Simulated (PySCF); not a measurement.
# C2H2BCl2 (SMILES [H]/[C]=C\B(Cl)Cl): UMP2/def2-TZVP

Aim: the vertical ionisation energy of C2H2BCl2 at UMP2/def2-TZVP, from 2 runs. 

The results are computed with PySCF 2.14.0.

### 1 Starting point

C2H2BCl2 has 7 atoms, charge 0, and is taken as a doublet. As SMILES, `[H]/[C]=C\B(Cl)Cl`. The shape is that of a GFN2-xTB optimisation.

Bond lengths: C1–C2 1.302 Å, C2–B3 1.570 Å, B3–Cl4 1.718 Å, B3–Cl5 1.716 Å, C1–H6 1.068 Å, C2–H7 1.087 Å. Angles: C1–C2–B3 126.3°, C2–B3–Cl4 119.6°, C2–B3–Cl5 121.2°, Cl4–B3–Cl5 119.2°, C1–C2–H7 118.6°, B3–C2–H7 115.1°, C2–C1–H6 136.5°.

### 2 The energy at UMP2/def2-TZVP

job.py

```python
# [CH]=CB(Cl)Cl
from pyscf import gto, scf, mp

system = gto.Mole()
system.atom = '''
C    0.469540   0.035260   1.535910
C    0.298370  -0.537840   0.379440
B   -0.323810   0.123010  -0.901160
Cl  -0.469500  -0.796000  -2.345600
Cl  -0.863020   1.751730  -0.888820
H    0.281070   0.996890   1.959370
H    0.607350  -1.573050   0.260860
'''
system.spin = 1
system.basis = 'def2-tzvp'
system.verbose = 4
system.max_memory = 1860
system.build()

calc0 = scf.UHF(system)
calc0.conv_tol = 1e-10
calc0.kernel()
if not calc0.converged:
    calc0 = calc0.newton().run(calc0.mo_coeff, calc0.mo_occ)

pt = mp.MP2(calc0, frozen=13).run()
energy = pt.e_tot
print('Final energy', energy)
```

Command:

```bash
$ OMP_NUM_THREADS=1 python job.py
```

What it wrote:

```text
PySCF version 2.14.0

[... 115 lines left out ...]
converged SCF energy = -1020.65638426982  <S^2> = 0.9422385  2S+1 = 2.1837935
[... 1 line left out ...]
******** <class 'pyscf.mp.ump2.UMP2'> ********
nocc = (np.int64(14), np.int64(13)), nmo = (166, 166)
frozen orbitals 13
E(UMP2) = -1021.38596685524  E_corr = -0.729582585427422
E(SCS-UMP2) = -1021.37059837502  E_corr = -0.714214105201709
E_corr(same-spin) = -0.186098073820612
E_corr(oppo-spin) = -0.54348451160681
Final energy -1021.3859668552427
```

It took 82 s on 1 thread of Arm Neoverse V1, shared host; peak memory 2 GiB.

### 3 The singlet cation

run.py

```python
from pyscf import gto, scf, mp

molecule = gto.M(
    atom='''
C        0.469540       0.035260       1.535910
C        0.298370      -0.537840       0.379440
B       -0.323810       0.123010      -0.901160
Cl      -0.469500      -0.796000      -2.345600
Cl      -0.863020       1.751730      -0.888820
H        0.281070       0.996890       1.959370
H        0.607350      -1.573050       0.260860
''',
    basis='def2-tzvp',
    charge=1,
    verbose=4,
    max_memory=1860,
)

mf = scf.RHF(molecule)
mf.conv_tol = 1e-10
mf.kernel()
if not mf.converged:
    mf = mf.newton().run(mf.mo_coeff, mf.mo_occ)

pt = mp.MP2(mf, frozen=13).run()
etot = pt.e_tot
print('E = %.10f Eh' % etot)
```

Command:

```bash
$ OMP_NUM_THREADS=1 python run.py
```

What it wrote:

```text
PySCF version 2.14.0

[... 67 lines left out ...]
converged SCF energy = -1020.31077803007
[... 1 line left out ...]
******** <class 'pyscf.mp.mp2.RMP2'> ********
nocc = 13, nmo = 166
frozen orbitals 13
E(RMP2) = -1021.04940445829  E_corr = -0.738626428221449
E(SCS-RMP2) = -1021.0387845457  E_corr = -0.728006515630575
E_corr(same-spin) = -0.18270599796365
E_corr(oppo-spin) = -0.555920430257799
E = -1021.0494044583 Eh
```

It took 21 s on 1 thread of Arm Neoverse V1, shared host; peak memory 1.4 GiB.

### 4 Summary of results

Level: UMP2/def2-TZVP, 13 core orbitals frozen.

```
                                                                    quantity           value
                                              doublet C2H2BCl2: total energy  -1021.38597 Eh
                      doublet C2H2BCl2: dipole moment (Hartree–Fock density)          1.08 D
doublet C2H2BCl2: HOMO energy (Hartree–Fock orbitals) (highest over α and β)       -11.06 eV
 doublet C2H2BCl2: LUMO energy (Hartree–Fock orbitals) (lowest over α and β)         1.44 eV
              doublet C2H2BCl2: correlation energy (13 core orbitals frozen)      -729.6 mEh
                         doublet C2H2BCl2: ⟨S²⟩ of the reference determinant           0.942
                                                singlet cation: total energy  -1021.04940 Eh
                         singlet cation: HOMO energy (Hartree–Fock orbitals)       -17.13 eV
                         singlet cation: LUMO energy (Hartree–Fock orbitals)        -7.22 eV
                       singlet cation: HOMO–LUMO gap (Hartree–Fock orbitals)         9.91 eV
                singlet cation: correlation energy (13 core orbitals frozen)      -738.6 mEh
                          vertical ionisation energy (to the singlet cation)        9.158 eV
```

Removing an electron at fixed nuclei costs 9.16 eV (211 kcal/mol). Only the singlet of the ionised species was computed; a triplet could lie lower. ⟨S²⟩ (doublet C2H2BCl2) is 0.94 where a pure doublet has 0.75: the reference is spin-contaminated. Mulliken charges (doublet C2H2BCl2) of the mean-field density run from -0.32 on C2 to +0.35 on B3; they depend strongly on the basis.
